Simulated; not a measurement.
# Cu3P: the cost of one run

Program: an electronic-structure code. Level of theory: DFT PBE, scalar-relativistic, plane waves, PAW. These are calculated values, not measurements.

## Step 1: Starting point

The structure is cubic, space group Im-3m (No. 229). Conventional cell: a = 4.898 Å, b = 4.898 Å, c = 4.898 Å, α = 90.00°, β = 90.00°, γ = 90.00°. Cu (site symmetry 4/mmm) has 4 Cu at 2.45 Å and 2 P at 2.45 Å as nearest neighbours. P (site symmetry m-3m) has 6 Cu at 2.45 Å as nearest neighbours.

Coordinates:

```cif
data_structure
_symmetry_space_group_name_H-M 'Im-3m'
_symmetry_Int_Tables_number 229
_cell_length_a 4.8979
_cell_length_b 4.8979
_cell_length_c 4.8979
_cell_angle_alpha 90.000
_cell_angle_beta 90.000
_cell_angle_gamma 90.000
_cell_volume 117.50
loop_
_atom_site_label
_atom_site_type_symbol
_atom_site_symmetry_multiplicity
_atom_site_Wyckoff_symbol
_atom_site_fract_x
_atom_site_fract_y
_atom_site_fract_z
_atom_site_occupancy
Cu1 Cu 6 b 0.50000 0.00000 0.00000 1
P1 P 2 a 0.00000 0.00000 0.00000 1
```

Recipe of the guess: random cell by space group and Wyckoff sites (Im-3m, No. 229). The dimensions are guesses.

## Step 2: A first look at the guess

input.yaml reads:

```yaml
crystal:
  lattice:
    - [-2.44896515, 2.44896515, 2.44896515]
    - [2.44896515, -2.44896515, 2.44896515]
    - [2.44896515, 2.44896515, -2.44896515]
  atoms:
    - { symbol: Cu, position: [0.0, 0.5, 0.5] }
    - { symbol: Cu, position: [0.5, 0.0, 0.5] }
    - { symbol: Cu, position: [0.5, 0.5, 0.0] }
    - { symbol: P, position: [0.0, 0.0, 0.0] }
basis:
  ecutwfc: 420
kpoints:
  mp_grid: { grid: [6, 6, 6] }
hamiltonian:
  xc: pbe
scf:
  occupations: { method: gaussian, width: 0.1 }
  lower_state_search: "off"
output:
  forces: true
  stress: true
  eigenvalues: true
```

The run is started by

```
> dft run input.yaml --threads 1 --pin off --max-ram 2048MiB --backend cpu --events-out ev --progress --plain --runs-dir out
```

What time and memory should one allow on 1 thread of Arm Neoverse V1, shared host?

About 2 s, with a peak of 0.32 GiB.
